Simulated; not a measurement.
# Si3BH5: geometry optimisation

The task: find the minimum of Si3BH5 nearest to the start.

The runs use an electronic-structure code; RKS wB97X-V/def2-SVP.

### 1 Starting geometry


Atoms are counted from 1 here; the program's logs count them from 0.

Bond lengths: Si1–B2 1.919 Å, Si1–Si4 2.439 Å, Si1–H5 1.501 Å, Si1–H6 1.501 Å, B2–Si3 1.845 Å, Si3–Si4 2.348 Å, Si3–H7 1.500 Å, Si4–H8 1.506 Å, Si4–H9 1.506 Å. Angles: B2–Si1–Si4 63.0°, B2–Si1–H5 117.8°, B2–Si1–H6 125.4°, Si4–Si1–H5 107.4°, Si4–Si1–H6 119.5°, H5–Si1–H6 112.6°, Si1–B2–Si3 133.7°, B2–Si3–Si4 65.9°, B2–Si3–H7 131.3°, Si4–Si3–H7 128.0°, Si1–Si4–Si3 92.6°, Si1–Si4–H8 108.2°, Si1–Si4–H9 108.3°, Si3–Si4–H8 122.2°, Si3–Si4–H9 112.2°, H8–Si4–H9 111.0°.

Geometry (Å):

```xyz
9
charge 0, multiplicity 1
Si   -0.01217    1.61074   -0.29359
B     1.27793    0.19699   -0.42673
Si    1.43987   -1.46007    0.36832
Si   -0.75593   -0.62955    0.31996
H    -0.75238    2.00380   -1.53880
H    -0.00693    2.69749    0.74196
H     1.94395   -2.76889   -0.16334
H    -1.76413   -1.08684   -0.70106
H    -1.37022   -0.56366    1.69329
```

### 2 Relaxation

Contents of input.yaml:

```yaml
crystal:
  periodic: [false, false, false]
  atoms:
    - { symbol: Si, position_ang: [-0.012166, 1.610741, -0.29359] }
    - { symbol: B, position_ang: [1.277931, 0.196992, -0.426729] }
    - { symbol: Si, position_ang: [1.439873, -1.460073, 0.368319] }
    - { symbol: Si, position_ang: [-0.755934, -0.629552, 0.319963] }
    - { symbol: H, position_ang: [-0.75238, 2.003797, -1.538805] }
    - { symbol: H, position_ang: [-0.006926, 2.697486, 0.741962] }
    - { symbol: H, position_ang: [1.94395, -2.768893, -0.163343] }
    - { symbol: H, position_ang: [-1.764129, -1.086844, -0.701062] }
    - { symbol: H, position_ang: [-1.370219, -0.563663, 1.693286] }
basis:
  gaussian: { orbitals: def2-SVP }
hamiltonian:
  xc: { name: wB97X-V }
output:
  forces: true
relax:
  f_tol: 0.003
  max_steps: 120
```

Run with:

```
$ dft run input.yaml --threads 1 --pin off --max-ram 2560MiB --backend cpu --events-out ev --progress --plain --runs-dir out
```

Output, cut to the lines that bear on the results:

```text
Warning: RAYON_NUM_THREADS=1 ignored (pool sized by the plan → 1); use --threads N
[...]
Functional definition: wB97X-V
[...]
      + integral(e_c_pw_opposite_spin*poly(b97_u_opposite, cos0, cos1)) + vv10(b, c)
958 factors; integrals over basis functions are off by at most 3.7e-4 eV
412 factors; integrals over basis functions are off by at most 4.2e-7 eV
[...]
mean field -24375.31666110 eV, -895.7763651122 hartree, gradient 4.5e-5 eV, S^2 0.000000; 0 other end points of the search recorded, 0 dependent functions left out
[...]
reference -24375.31665923 eV, -895.7763650438 hartree; 26, 26 occupied and 67, 67 virtual orbitals, 958 factors
relax step   1: F+E_penalty+E_count = -24375.31666110 eV  Δ(F+E_penalty+E_count) = +0.000e0 eV  max|allowed force component| = 4.896e-1 eV/Å  Δτ_max = 0.0000 Å  (31 SCF iters, accepted)
[...]
relax step   3: F+E_penalty+E_count = -24375.36343150 eV  Δ(F+E_penalty+E_count) = -1.760e-2 eV  max|allowed force component| = 1.630e-1 eV/Å  Δτ_max = 0.0605 Å  (36 SCF iters, accepted)
[...]
relax step   5: F+E_penalty+E_count = -24375.33233627 eV  Δ(F+E_penalty+E_count) = +4.580e-2 eV  max|allowed force component| = 7.800e-1 eV/Å  Δτ_max = 0.1800 Å  (35 SCF iters, rejected (line search))
[...]
relax step   7: F+E_penalty+E_count = -24375.39819880 eV  Δ(F+E_penalty+E_count) = -3.161e-3 eV  max|allowed force component| = 7.282e-2 eV/Å  Δτ_max = 0.0512 Å  (32 SCF iters, accepted)
[...]
relax step  11: F+E_penalty+E_count = -24375.39916979 eV  Δ(F+E_penalty+E_count) = -3.429e-5 eV  max|allowed force component| = 7.272e-4 eV/Å  Δτ_max = 0.0039 Å  (28 SCF iters, accepted)
958 factors; integrals over basis functions are off by at most 3.9e-4 eV
412 factors; integrals over basis functions are off by at most 4.0e-7 eV
mean field -24375.39916979 eV, -895.7793972506 hartree, gradient 1.5e-5 eV, S^2 0.000000; 1 other end points of the search recorded, 0 dependent functions left out
[...]
reference -24375.39916793 eV, -895.7793971824 hartree; 26, 26 occupied and 67, 67 virtual orbitals, 958 factors
Total energy: -24375.39916793 eV, -895.7793971824 hartree
Atom 0 at    -0.020589     1.590861    -0.327181 Å, force    -0.000285    -0.000323     0.000141 eV/Å
Atom 1 at     1.348995     0.265298    -0.379870 Å, force     0.000081     0.000340     0.000484 eV/Å
Atom 2 at     1.324029    -1.491419    -0.005064 Å, force     0.000425    -0.000093    -0.000158 eV/Å
Atom 3 at    -0.778467    -0.606465     0.313063 Å, force    -0.000425     0.000727     0.000031 eV/Å
Atom 4 at    -0.664625     2.093052    -1.571153 Å, force     0.000234     0.000024    -0.000140 eV/Å
Atom 5 at    -0.099620     2.583367     0.778798 Å, force     0.000012    -0.000100    -0.000302 eV/Å
Atom 6 at     2.027877    -2.784772     0.095598 Å, force    -0.000694     0.000154    -0.000067 eV/Å
Atom 7 at    -1.848322    -1.068854    -0.619773 Å, force     0.000050    -0.000396    -0.000210 eV/Å
Atom 8 at    -1.289279    -0.581078     1.715583 Å, force     0.000603    -0.000333     0.000222 eV/Å
Dipole moment:     0.005105    -0.115386     0.023099 e Å
```

It took 2.4 min on 1 thread of Arm Neoverse V2, shared host; peak memory 0.29 GiB.

Step by step: (the energy doesn't fall at every step)

| step | energy from step 1 (eV) | largest force component (eV/Å) |
| --- | --- | --- |
| 1 | 0.0000 | 0.4896 |
| 2 | -0.0292 | 0.3190 |
| 3 | -0.0468 | 0.1630 |
| 4 | -0.0615 | 0.5110 |
| 5 | -0.0157 | 0.7800 |
| 6 | -0.0784 | 0.1423 |
| 7 | -0.0815 | 0.0728 |
| 8 | -0.0824 | 0.0301 |
| 9 | -0.0825 | 0.0151 |
| 10 | -0.0825 | 0.0123 |
| 11 | -0.0825 | 0.0007 |

Close pairs (by a distance rule), those that changed most:

| bond | before (Å) | after (Å) | change (Å) |
| --- | --- | --- | --- |
| B2–Si3 | 1.845 | 1.796 | -0.049 |
| Si3–Si4 | 2.348 | 2.303 | -0.045 |
| Si1–Si4 | 2.439 | 2.411 | -0.028 |
| Si3–H7 | 1.500 | 1.476 | -0.024 |
| Si4–H8 | 1.506 | 1.493 | -0.013 |
| Si4–H9 | 1.506 | 1.493 | -0.013 |
| Si1–H6 | 1.501 | 1.488 | -0.013 |
| Si1–H5 | 1.501 | 1.488 | -0.013 |

### 3 Outcome

| quantity | value |
| --- | --- |
| energy gained | 0.0825 eV |
| root mean square move | 0.184 Å |
| dipole moment | 0.57 D |

In words: Bond lengths: Si1–B2 1.907 Å, Si1–Si4 2.411 Å, Si1–H5 1.488 Å, Si1–H6 1.488 Å, B2–Si3 1.796 Å, Si3–Si4 2.303 Å, Si3–H7 1.476 Å, Si4–H8 1.493 Å, Si4–H9 1.493 Å. Angles: B2–Si1–Si4 66.4°, B2–Si1–H5 121.5°, B2–Si1–H6 121.5°, Si4–Si1–H5 113.2°, Si4–Si1–H6 113.2°, H5–Si1–H6 111.9°, Si1–B2–Si3 131.6°, B2–Si3–Si4 70.5°, B2–Si3–H7 149.8°, Si4–Si3–H7 139.7°, Si1–Si4–Si3 91.5°, Si1–Si4–H8 110.0°, Si1–Si4–H9 110.0°, Si3–Si4–H8 116.7°, Si3–Si4–H9 116.7°, H8–Si4–H9 110.3°. No frequencies were computed here.
